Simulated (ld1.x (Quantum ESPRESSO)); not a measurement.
# Zn: generating and testing an ultrasoft potential

Task: generate the file, and judge it by its errors in other configurations, its logarithmic derivatives, its ghosts and its cutoff.

Method: ld1.x (Quantum ESPRESSO) 7.5, PBEsol, scalar-relativistic.

## (1) The design

The settings as typed:

```json
{
  "element": "zinc (Zn, Z = 30)",
  "type": "ultrasoft",
  "frozen core": "[Ne]",
  "valence charge": "20",
  "reference configuration": "3s2 3p6 3d10 4s1.5 4p0.5",
  "partial waves": "3s (bound): rcut 0.90, rcutus 0.95 bohr; 4s (bound): rcut 0.90, rcutus 0.95 bohr; 3p (bound): rcut 1.40, rcutus 1.50 bohr; 4p (bound): rcut 1.40, rcutus 1.50 bohr; 3d (bound): rcut 1.15, rcutus 1.20 bohr; 3d channel at 0.75 Ry: rcut 1.15, rcutus 1.20 bohr",
  "local potential": "all-electron potential smoothed inside 0.75 bohr (lloc = -1)",
  "core correction": "a·sin(br)/r model core inside 0.55 bohr",
  "augmentation charge": "PSQ, inside the norm-conserving radii"
}
```

The nodes and maxima of the atom's own shells, from an earlier all-electron run, set the scale for the radii.

All-electron outer shells of the reference configuration (PBEsol, scalar-relativistic, ld1.x):

```tsv
shell	level (eV)	outermost node (bohr)	outermost maximum (bohr)
2s	-1158.40	0.07	0.19
2p	-1004.59	–	0.15
3s	-130.11	0.28	0.59
3p	-84.44	0.25	0.59
3d	-11.33	–	0.57
4s	-6.76	0.85	2.06
4p	-1.63	0.92	2.96
```

## (2) Generation

Zn.in reads:

```
 &input
   title='Zn', zed=30., rel=1, dft='PBESOL', iswitch=3,
   config='[Ar] 3d10 4s1.5 4p0.5',
   nld=3, rlderiv=1.65, eminld=-12.0, emaxld=5.0, deld=0.04
 /
 &inputp
   pseudotype=3, tm=.true., lloc=-1, rcloc=0.75,
   nlcc=.true., rcore=0.55,
   which_augfun='PSQ', rmatch_augfun_nc=.true.,
   file_pseudopw='Zn.UPF', file_wfcaegen='ae.wfc', file_wfcncgen='nc.wfc', file_beta='beta', file_chi='chi', file_wfcusgen='us.wfc'
 /
6
3S  1  0   2.00   0.00  0.90  0.95  0.0
4S  2  0   1.50   0.00  0.90  0.95  0.0
3P  2  1   6.00   0.00  1.40  1.50  0.0
4P  3  1   0.50   0.00  1.40  1.50  0.0
3D  3  2  10.00   0.00  1.15  1.20  0.0
3D  3  2   0.00   0.75  1.15  1.20  0.0
 &test
   configts(1)='3s2 3p6 3d10 4s1.5 4p0.5'
 /
```

Run with:

```console
$ ld1.x < Zn.in > Zn.out
```

What the program wrote to Zn.out (without the banner and most projector matrices):

```text
     Program LD1 v.7.5
     --------------------------- All-electron run ----------------------------

     Zn
     scalar relativistic calculation

     atomic number is 30.00
     dft =PBESOL   lsd =0 sic =0 latt =0  beta=0.20 tr2=1.0E-14
     Exchange-correlation= PBESOL
                           (   1   4  10   8   0   0   0)
     mesh =1201 r(mesh) =  99.36527 a.u. xmin = -7.00 dx = 0.01250
     1 Ry =  13.60569312 eV, c = 137.03599908

     n l     nl                  e(Ry)          e(Ha)          e(eV)
     1 0     1S 1( 2.00)      -699.5914      -349.7957     -9518.4259
     2 0     2S 1( 2.00)       -85.1409       -42.5705     -1158.4016
     2 1     2P 1( 6.00)       -73.8362       -36.9181     -1004.5926
     3 0     3S 1( 2.00)        -9.5626        -4.7813      -130.1058
     3 1     3P 1( 6.00)        -6.2064        -3.1032       -84.4422
     3 2     3D 1(10.00)        -0.8328        -0.4164       -11.3309
     4 0     4S 1( 1.50)        -0.4971        -0.2486        -6.7635
     4 1     4P 1( 0.50)        -0.1199        -0.0599        -1.6308

     final scf error:  7.3E-15 reached in  31 iterations

     Etot =   -3589.018700 Ry,   -1794.509350 Ha,  -48831.087038 eV

     Ekin =    3645.785981 Ry,    1822.892990 Ha,   49603.445244 eV
     Encl =   -8649.344236 Ry,   -4324.672118 Ha, -117680.323388 eV
     Eh   =    1554.600953 Ry,     777.300476 Ha,   21151.423489 eV
     Exc  =    -140.061397 Ry,     -70.030698 Ha,   -1905.632383 eV

     normalization and overlap integrals

     s(1S/1S) =  1.000000  <r> =   0.0503  <r2> =    0.0034  r(max) =   0.0329
     s(2S/2S) =  1.000000  <r> =   0.2264  <r2> =    0.0604  r(max) =   0.1894
     s(2P/2P) =  1.000000  <r> =   0.1984  <r2> =    0.0483  r(max) =   0.1513
     s(3S/3S) =  1.000000  <r> =   0.6816  <r2> =    0.5372  r(max) =   0.5908
     s(3P/3P) =  1.000000  <r> =   0.7138  <r2> =    0.6025  r(max) =   0.5908
     s(3D/3D) =  1.000000  <r> =   0.9075  <r2> =    1.1170  r(max) =   0.5691
     s(4S/4S) =  1.000000  <r> =   2.5975  <r2> =    7.9066  r(max) =   2.0623
     s(4P/4P) =  1.000000  <r> =   4.0758  <r2> =   20.4170  r(max) =   2.9633

     ------------------------ End of All-electron run ------------------------

     --------------------- Generating US pseudopotential ---------------------

      Generating local potential from pseudized AE potential:
      Matching radius rcloc =   0.7500

      Local pseudo, rcloc= 0.759 Estimated cut-off energy=    43.04 Ry

      Computing core charge for nlcc:

       r > 0.56 : true rho core
       r < 0.56 : rho core = a sin(br)/r    a=   2.76  b=   5.11

      Integrated core pseudo-charge :   0.35
      Wfc-us  3S rcutus= 0.950  Estimated cut-off energy=    57.39 Ry
      Wfc-us  4S rcutus= 0.950  Estimated cut-off energy=   106.88 Ry
      Wfc-us  3P rcutus= 1.490  Estimated cut-off energy=    39.30 Ry
      Wfc-us  4P rcutus= 1.490  Estimated cut-off energy=    74.54 Ry
      Wfc-us  3D rcutus= 1.190  Estimated cut-off energy=    81.85 Ry
      Wfc-us  3D rcutus= 1.190  Estimated cut-off energy=   103.06 Ry

     Q pseudized with Bessel functions
     Expected ecutrho=     341.9105 due to l1=  0   l2=  1

     ------------------- End of pseudopotential generation -------------------

     [... the all-electron block is printed once more ...]


     Computing logarithmic derivative in   1.65711
     Computing logarithmic derivative in   1.65711
     Computing the partial wave expansion
     R is outside the sphere for l=    0 j= 0.00
     R is outside the sphere for l=    0 j= 0.00
     R is outside the sphere for l=    1 j= 0.00
     R is outside the sphere for l=    1 j= 0.00
     R is outside the sphere for l=    2 j= 0.00
     R is outside the sphere for l=    2 j= 0.00

     ---------------------- Testing the pseudopotential ----------------------

     Zn
     scalar relativistic calculation

     atomic number is 30.00   valence charge is 20.00
     dft =PBESOL   lsd =0 sic =0 latt =0  beta=0.20 tr2=1.0E-14
     mesh =1201 r(mesh) =  99.36527 xmin = -7.00 dx = 0.01250

     n l     nl             e AE (Ry)        e PS (Ry)    De AE-PS (Ry)
     1 0     3S   1( 2.00)       -9.56260       -9.56254       -0.00005
     2 1     3P   1( 6.00)       -6.20639       -6.20634       -0.00005
     3 2     3D   1(10.00)       -0.83280       -0.83277       -0.00004
     2 0     4S   1( 1.50)       -0.49711       -0.49709       -0.00003
     3 1     4P   1( 0.50)       -0.11986       -0.11986       -0.00000

     eps = 3.0E-15  iter =  6

     Etot =   -3589.018700 Ry,   -1794.509350 Ha,  -48831.087038 eV
     Etotps =  -465.862561 Ry,    -232.931280 Ha,   -6338.383042 eV

     Ekin =     101.232003 Ry,      50.616002 Ha,    1377.331574 eV
     Encl =   -1142.076498 Ry,    -571.038249 Ha,  -15538.742357 eV
     Ehrt =     412.431239 Ry,     206.215619 Ha,    5611.412868 eV
     Ecxc =     -43.334852 Ry,     -21.667426 Ha,    -589.600695 eV
     (Ecc =      -0.475913 Ry,      -0.237957 Ha,      -6.475133 eV)
     Epseu=     205.885547 Ry,     102.942773 Ha,    2801.215569 eV

     ---------------------- End of pseudopotential test ----------------------
```

Run time: 2.2 s. Hardware: 1 thread of Neoverse-V1, shared host. This counts the later configuration tests of the new file too.

All-electron and pseudo partial waves u(r) = r·R(r), from the program's wave files:

```
r (bohr)    4s AE    4s PS    4p AE    4p PS
   0.075   0.0348  -0.1238  -0.0826   0.0241
   0.150   0.1730  -0.2344  -0.0911   0.0925
   0.225   0.0921  -0.3205  -0.0217   0.1936
   0.300  -0.0639  -0.3748   0.0621   0.3105
   0.375  -0.1958  -0.3945   0.1267   0.4242
   0.450  -0.2692  -0.3812   0.1624   0.5162
   0.525  -0.2841  -0.3396   0.1712   0.5721
   0.600  -0.2533  -0.2768   0.1591   0.5839
   0.675  -0.1920  -0.1996   0.1324   0.5503
   0.750  -0.1128  -0.1142   0.0965   0.4771
   0.825  -0.0254  -0.0253   0.0554   0.3752
   0.900   0.0637   0.0637   0.0119   0.2583
   0.975   0.1500   0.1500  -0.0320   0.1400
   1.050   0.2309   0.2309  -0.0751   0.0317
   1.125   0.3049   0.3049  -0.1166  -0.0594
   1.200   0.3712   0.3712  -0.1559  -0.1310
   1.275   0.4297   0.4297  -0.1928  -0.1850
   1.350   0.4806   0.4806  -0.2273  -0.2259
   1.425   0.5241   0.5241  -0.2591  -0.2591
   1.500   0.5607   0.5607  -0.2885  -0.2885
   1.575   0.5910   0.5910  -0.3154  -0.3154
   1.650   0.6155   0.6155  -0.3400  -0.3400
   1.725   0.6347   0.6347  -0.3624  -0.3624
   1.800   0.6491   0.6491  -0.3826  -0.3826
   1.875   0.6594   0.6594  -0.4009  -0.4009
   1.950   0.6658   0.6658  -0.4173  -0.4173
```

## (3) Transferability test

Zn.test.in reads:

```
 &input
   title='Zn', zed=30., rel=1, dft='PBESOL', iswitch=2,
   config='[Ar] 3d10 4s1.5 4p0.5'
 /
 &test
   file_pseudo='Zn.UPF', nconf=8,
   configts(1)='3s2 3p6 3d10 4s1.5 4p0.5',
   configts(2)='3s2 3p6 3d10 4s2 4p0',
   configts(3)='3s2 3p6 3d10 4s1 4p0',
   configts(4)='3s2 3p6 3d10 4s0 4p0',
   configts(5)='3s2 3p6 3d10 4s0 4p2',
   configts(6)='3s2 3p6 3d10 4s0 4p1',
   configts(7)='3s2 3p5 3d10 4s2 4p0',
   configts(8)='3s2 3p6 3d10 4s1.5 4p0'
 /
```

Run with:

```console
$ ld1.x < Zn.test.in > Zn.test.out
```

Zn.test.out, the pseudopotential blocks, each with the warnings that came before it:

```text
     ---------------------- Testing the pseudopotential ----------------------

     Zn
     scalar relativistic calculation

     atomic number is 30.00   valence charge is 20.00
     dft =PBESOL   lsd =0 sic =0 latt =0  beta=0.20 tr2=1.0E-14
     mesh =1201 r(mesh) =  99.36527 xmin = -7.00 dx = 0.01250

     n l     nl             e AE (Ry)        e PS (Ry)    De AE-PS (Ry)
     1 0     3S   1( 2.00)       -9.56260       -9.56254       -0.00005
     2 1     3P   1( 6.00)       -6.20639       -6.20634       -0.00005
     3 2     3D   1(10.00)       -0.83280       -0.83277       -0.00004
     2 0     4S   1( 1.50)       -0.49711       -0.49709       -0.00003
     3 1     4P   1( 0.50)       -0.11986       -0.11986       -0.00000

     eps = 5.7E-15  iter =  7

     Etot =   -3589.018700 Ry,   -1794.509350 Ha,  -48831.087038 eV
     Etotps =  -465.862562 Ry,    -232.931281 Ha,   -6338.383061 eV

     Ekin =     101.232002 Ry,      50.616001 Ha,    1377.331559 eV
     Encl =   -1142.076498 Ry,    -571.038249 Ha,  -15538.742356 eV
     Ehrt =     412.431239 Ry,     206.215619 Ha,    5611.412871 eV
     Ecxc =     -43.334852 Ry,     -21.667426 Ha,    -589.600695 eV
     (Ecc =      -0.475913 Ry,      -0.237957 Ha,      -6.475133 eV)
     Epseu=     205.885546 Ry,     102.942773 Ha,    2801.215560 eV

     ---------------------- End of pseudopotential test ----------------------

     ---------------------- Testing the pseudopotential ----------------------

     Zn
     [...]
     n l     nl             e AE (Ry)        e PS (Ry)    De AE-PS (Ry)
     1 0     3S   1( 2.00)       -9.47565       -9.47560       -0.00005
     2 1     3P   1( 6.00)       -6.11918       -6.11825       -0.00093
     3 2     3D   1(10.00)       -0.74737       -0.74626       -0.00110
     2 0     4S   1( 2.00)       -0.44082       -0.44103        0.00021
     3 1     4P   1( 0.00)       -0.07904       -0.07951        0.00048

     eps = 1.5E-15  iter = 10

     Etot =   -3589.203378 Ry,   -1794.601689 Ha,  -48833.599715 eV
     Etotps =  -466.047173 Ry,    -233.023587 Ha,   -6340.894822 eV
     dEtot_ae =      -0.184678 Ry
     dEtot_ps =      -0.184611 Ry,   Delta E=      -0.000067 Ry

     [...]
     ---------------------- End of pseudopotential test ----------------------

     ---------------------- Testing the pseudopotential ----------------------

     Zn
     [...]
     n l     nl             e AE (Ry)        e PS (Ry)    De AE-PS (Ry)
     1 0     3S   1( 2.00)      -10.18654      -10.18452       -0.00201
     2 1     3P   1( 6.00)       -6.83114       -6.82670       -0.00444
     3 2     3D   1(10.00)       -1.45468       -1.45151       -0.00318
     2 0     4S   1( 1.00)       -1.02785       -1.02849        0.00064
     3 1     4P   1( 0.00)       -0.56657       -0.56948        0.00291

     eps = 1.9E-15  iter =  9

     Etot =   -3588.475779 Ry,   -1794.237890 Ha,  -48823.700231 eV
     Etotps =  -465.319092 Ry,    -232.659546 Ha,   -6330.988768 eV
     dEtot_ae =       0.542920 Ry
     dEtot_ps =       0.543471 Ry,   Delta E=      -0.000550 Ry

     [...]
     ---------------------- End of pseudopotential test ----------------------

     ---------------------- Testing the pseudopotential ----------------------

     Zn
     [...]
     n l     nl             e AE (Ry)        e PS (Ry)    De AE-PS (Ry)
     1 0     3S   1( 2.00)      -11.00698      -11.00194       -0.00503  !
     2 1     3P   1( 6.00)       -7.65251       -7.64291       -0.00960  !
     3 2     3D   1(10.00)       -2.26633       -2.26000       -0.00633  !
     2 0     4S   1( 0.00)       -1.67795       -1.67911        0.00116
     3 1     4P   1( 0.00)       -1.13417       -1.14375        0.00958  !

     eps = 8.9E-16  iter = 10

     Etot =   -3587.127202 Ry,   -1793.563601 Ha,  -48805.351898 eV
     Etotps =  -463.969480 Ry,    -231.984740 Ha,   -6312.626369 eV
     dEtot_ae =       1.891498 Ry
     dEtot_ps =       1.893082 Ry,   Delta E=      -0.001584 Ry

     [...]
     ---------------------- End of pseudopotential test ----------------------

     ---------------------- Testing the pseudopotential ----------------------

     Zn
     [...]
     n l     nl             e AE (Ry)        e PS (Ry)    De AE-PS (Ry)
     1 0     3S   1( 2.00)       -9.77825       -9.78222        0.00397
     2 1     3P   1( 6.00)       -6.42258       -6.43060        0.00802  !
     3 2     3D   1(10.00)       -1.04286       -1.05138        0.00852  !
     2 0     4S   1( 0.00)       -0.62447       -0.62593        0.00146
     3 1     4P   1( 2.00)       -0.21070       -0.20968       -0.00102

     eps = 2.0E-15  iter = 15

     Etot =   -3588.424042 Ry,   -1794.212021 Ha,  -48822.996307 eV
     Etotps =  -465.266301 Ry,    -232.633151 Ha,   -6330.270518 eV
     dEtot_ae =       0.594658 Ry
     dEtot_ps =       0.596261 Ry,   Delta E=      -0.001603 Ry

     [...]
     ---------------------- End of pseudopotential test ----------------------

     ---------------------- Testing the pseudopotential ----------------------

     Zn
     [...]
     n l     nl             e AE (Ry)        e PS (Ry)    De AE-PS (Ry)
     1 0     3S   1( 2.00)      -10.32209      -10.31909       -0.00300
     2 1     3P   1( 6.00)       -6.96687       -6.96576       -0.00110
     3 2     3D   1(10.00)       -1.58570       -1.58609        0.00039
     2 0     4S   1( 0.00)       -1.10961       -1.10842       -0.00119
     3 1     4P   1( 1.00)       -0.63646       -0.63446       -0.00199

     eps = 4.8E-15  iter = 16

     Etot =   -3588.008485 Ry,   -1794.004242 Ha,  -48817.342364 eV
     Etotps =  -464.852528 Ry,    -232.426264 Ha,   -6324.640837 eV
     dEtot_ae =       1.010215 Ry
     dEtot_ps =       1.010035 Ry,   Delta E=       0.000180 Ry

     [...]
     ---------------------- End of pseudopotential test ----------------------

     Warning: n=2, l=1 expected 0 nodes, found 1
     ---------------------- Testing the pseudopotential ----------------------

     Zn
     [...]
     n l     nl             e AE (Ry)        e PS (Ry)    De AE-PS (Ry)
     1 0     3S   1( 2.00)      -10.81049      -10.83371        0.02322  !
     2 1     3P   1( 5.00)       -7.44093       -7.46847        0.02754  !
     3 2     3D   1(10.00)       -1.99386       -2.02187        0.02801  !
     2 0     4S   1( 2.00)       -1.17717       -1.17531       -0.00186
     3 1     4P   1( 0.00)       -0.66144       -0.65759       -0.00385

     eps = 2.5E-15  iter = 11

     Etot =   -3582.449507 Ry,   -1791.224754 Ha,  -48741.708626 eV
     Etotps =  -459.279126 Ry,    -229.639563 Ha,   -6248.810844 eV
     dEtot_ae =       6.569192 Ry
     dEtot_ps =       6.583437 Ry,   Delta E=      -0.014244 Ry

     [...]
     ---------------------- End of pseudopotential test ----------------------

     ---------------------- Testing the pseudopotential ----------------------

     Zn
     [...]
     n l     nl             e AE (Ry)        e PS (Ry)    De AE-PS (Ry)
     1 0     3S   1( 2.00)       -9.81539       -9.81448       -0.00091
     2 1     3P   1( 6.00)       -6.45945       -6.45697       -0.00248
     3 2     3D   1(10.00)       -1.08586       -1.08384       -0.00201
     2 0     4S   1( 1.50)       -0.72436       -0.72476        0.00040
     3 1     4P   1( 0.00)       -0.30877       -0.31010        0.00133

     eps = 3.2E-15  iter =  9

     Etot =   -3588.913068 Ry,   -1794.456534 Ha,  -48829.649846 eV
     Etotps =  -465.756684 Ry,    -232.878342 Ha,   -6336.942517 eV
     dEtot_ae =       0.105632 Ry
     dEtot_ps =       0.105878 Ry,   Delta E=      -0.000246 Ry

     [...]
     ---------------------- End of pseudopotential test ----------------------
```

The tests as a table, with energies relative to 3s2 3p6 3d10 4s1.5 4p0.5. A star marks tests that logged a warning.

| valence configuration | charge | ΔE all-electron (eV) | error AE − PS (meV) |
| --- | --- | --- | --- |
| 3s2 3p6 3d10 4s2 4p0 | 0 | -2.513 | -0.9 |
| 3s2 3p6 3d10 4s1 4p0 | +1 | 7.387 | -7.5 |
| 3s2 3p6 3d10 4s0 4p0 | +2 | 25.735 | -22 |
| 3s2 3p6 3d10 4s0 4p2 | 0 | 8.091 | -22 |
| 3s2 3p6 3d10 4s0 4p1 | +1 | 13.745 | +2.4 |
| 3s2 3p5 3d10 4s2 4p0 * | +1 | 89.378 | -194 |
| 3s2 3p6 3d10 4s1.5 4p0 | +0.5 | 1.437 | -3.3 |

## (4) Does it scatter like the atom?

Taken from the files of the generation run. The phase is arctan(r·u′/u) with u = r·R, unwrapped, with energies in Ry. A pole is an energy at which the radial function vanishes at the test radius. The pseudo phase is shifted by a multiple of π to meet the all-electron one at the reference energy. Levels narrower than the energy grid can be missing from the poles. Left out: p, where the overlap operator is not positive , so their phases aren't trusted. The last column is the largest difference on the grid between −1 and +1 Ry.

| channel | radius (bohr) | reference (Ry) | poles AE | poles PS | window around the reference with phases within 0.05 rad (Ry) | largest difference near zero (rad) |
| --- | --- | --- | --- | --- | --- | --- |
| s | 1.66 | -0.50 | -9.45 | -9.45 | the whole range | 0.001 |
| d | 1.66 | -0.83 | -0.28 | -0.28 | the whole range | 0.000 |

Phases (rad) along the scan:

```
E (Ry)    s AE    s PS    d AE    d PS
-12.00   1.368   1.368   1.399   1.399
-11.52   1.358   1.358   1.396   1.396
-11.04   1.345   1.345   1.392   1.392
-10.56   1.323   1.323   1.388   1.388
-10.08   1.262   1.262   1.384   1.384
 -9.60  -1.154  -1.154   1.379   1.379
 -9.12  -1.705  -1.705   1.374   1.374
 -8.64  -1.750  -1.750   1.369   1.369
 -8.16  -1.771  -1.771   1.363   1.363
 -7.68  -1.787  -1.787   1.357   1.357
 -7.20  -1.800  -1.800   1.350   1.350
 -6.72  -1.814  -1.814   1.342   1.342
 -6.24  -1.827  -1.827   1.333   1.333
 -5.76  -1.842  -1.842   1.323   1.323
 -5.28  -1.858  -1.858   1.312   1.312
 -4.80  -1.877  -1.877   1.298   1.298
 -4.32  -1.898  -1.898   1.282   1.282
 -3.84  -1.923  -1.923   1.262   1.262
 -3.36  -1.954  -1.954   1.236   1.236
 -2.88  -1.991  -1.991   1.199   1.199
 -2.40  -2.038  -2.038   1.141   1.141
 -1.92  -2.100  -2.100   1.033   1.033
 -1.44  -2.184  -2.184   0.725   0.725
 -0.96  -2.303  -2.303  -0.661  -0.661
 -0.48  -2.480  -2.480  -1.468  -1.468
  0.00  -2.748  -2.748  -1.663  -1.663
  0.48  -3.124  -3.124  -1.758  -1.758
  0.96  -3.541  -3.542  -1.825  -1.825
  1.44  -3.883  -3.884  -1.886  -1.886
  1.92  -4.117  -4.118  -1.950  -1.950
  2.40  -4.272  -4.273  -2.025  -2.026
  2.88  -4.378  -4.379  -2.124  -2.124
  3.36  -4.455  -4.456  -2.263  -2.263
  3.84  -4.512  -4.513  -2.472  -2.472
  4.32  -4.557  -4.558  -2.796  -2.795
  4.80  -4.593  -4.595  -3.239  -3.237
```

## (5) Plane-wave convergence, by spherical Bessel functions

This step uses the generator's waves and projectors in a separate script. Basis: spherical Bessel functions vanishing at 20 bohr, q² up to the cutoff; potential fixed at the reference.

No cutoffs are read. The overlap operator is not positive in p (lowest eigenvalue -2.020), so the test is not defined there. The ghost test is not conclusive.

## (6) Results

| quantity | value |
| --- | --- |
| cutoffs | not determined |
| bound ghosts | not determined |
| largest test error (AE − PS) | -194 meV, for 3s2 3p5 3d10 4s2 4p0 (this test logged a warning) |
| largest phase difference near zero energy, channels read | 0.001 rad |
| lowest eigenvalue of the overlap (Bessel basis) | -2.020 (p) |
| density cutoff estimated by the generator | 342 Ry |

The overlap operator is not positive definite in p, so a plane-wave run would break down once the basis is large enough. By total energies transferability is fair for so large an energy: the largest error is 194 meV on 89.4 eV, for 3s2 3p5 3d10 4s2 4p0. That test lies far up in energy; among those under 40 eV, nearer to bonding, the largest error is 22 meV. No cutoffs are read. Ghosts could not be judged. Near zero energy the phases of the channels with partial waves that could be evaluated agree within 0.001 rad.
